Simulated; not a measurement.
Working through a single point in a Gaussian basis of C4H8BBr, SMILES BrBC1CCC1

Computed with an electronic-structure code through its Python package.

Run as a notebook:

```python
import dft as az
```

```python
BASIS_SET = "def2-SVP"
XC = "pbe"
DISPERSION = "d3bj"
```

```python
GEOMETRY = """
Br    2.82730   -0.78080   -0.47890
B     1.77090    0.76990    0.22980
C     0.16770    0.73660    0.30090
C    -0.41140   -0.50080    0.98370
C    -1.09660   -0.89580   -0.31850
C    -0.51700    0.33530   -1.00400
H     2.34660    1.73110    0.60350
H    -0.25310    1.67740    0.71910
H     0.34210   -1.25280    1.30800
H    -1.14230   -0.23960    1.78000
H    -0.69730   -1.84470   -0.73890
H    -2.20570   -0.86260   -0.24560
H    -1.30630    1.05830   -1.30550
H     0.17510    0.06860   -1.83360
"""
```

```python
system = az.Crystal.molecule()
for line in GEOMETRY.strip().splitlines():
    symbol, *xyz = line.split()
    system = system.atom(symbol, [float(v) for v in xyz])
```

```python
model = (
    system.calculation()
    .basis(gaussian=BASIS_SET)
    .functional(XC, dispersion=DISPERSION)
)
trace = []
done = model.session().plan().execute(on_event=trace.append)
summary = done.report

summary["reference_energy_ev"]
```

    -74971.16353318954

```python
summary["mean_field"]["state"]["spin_squared"]
```

    2.0605739337042905e-13

```python
summary["published_state_doubts"]
```

    []

```python
for event in trace:
    if event["event"] == "mean_field_evaluation" and event["data"]["evaluation"] <= 25:
        print("pass {evaluation:3d}  E = {energy_ev:.6f} eV  gradient {gradient_ev:.1e}".format(**event["data"]))
```

    pass   1  E = -74957.921408 eV  gradient 7.0e+01
    pass   2  E = -74911.648023 eV  gradient 1.5e+02
    pass   3  E = -74970.287755 eV  gradient 1.8e+01
    pass   4  E = -74970.720101 eV  gradient 1.4e+01
    pass   5  E = -74971.240468 eV  gradient 4.1e+00
    pass   6  E = -74971.282585 eV  gradient 1.1e+00
    pass   7  E = -74971.285050 eV  gradient 2.6e-01
    pass   8  E = -74971.281667 eV  gradient 2.7e-01
    pass   9  E = -74971.281828 eV  gradient 7.0e-02
    pass  10  E = -74971.163204 eV  gradient 3.7e-01
    pass  11  E = -74971.163486 eV  gradient 6.5e-02
    pass  12  E = -74971.163497 eV  gradient 2.4e-02
    pass  13  E = -74971.163498 eV  gradient 6.6e-03
    pass  14  E = -74971.163498 eV  gradient 3.3e-03
    pass  15  E = -74971.163498 eV  gradient 6.1e-04
    pass  16  E = -74971.163498 eV  gradient 6.2e-04
    pass  17  E = -74971.163498 eV  gradient 9.3e-05
    pass  18  E = -74971.163498 eV  gradient 3.8e-05
    pass  19  E = -74971.163498 eV  gradient 3.8e-05

```python
print("reference energy %16.6f eV" % summary["reference_energy_ev"])
print("total energy     %16.6f eV" % summary["free_energy_ev"])
print("occupied orbitals outside the frozen core (up, down):", summary["n_occupied"], " frozen:", summary["n_frozen"], " virtual:", summary["n_virtual"])
```

    reference energy    -74971.163533 eV
    total energy        -74971.519733 eV
    occupied orbitals outside the frozen core (up, down): [36, 36]  frozen: 0  virtual: [106, 106]

Total energies depend on the basis set; only differences at equal settings carry meaning. The geometry is a force-field or estimated start, not a minimum of this method, and the basis set is short of its limit. Total less reference energy is the dispersion correction. Early passes use coarser integrals and grids, so their energies can't be compared with the last. Finished in 6.2 s on 1 thread of Arm Neoverse V1, with other jobs on the host, peak memory 0.25 GiB.
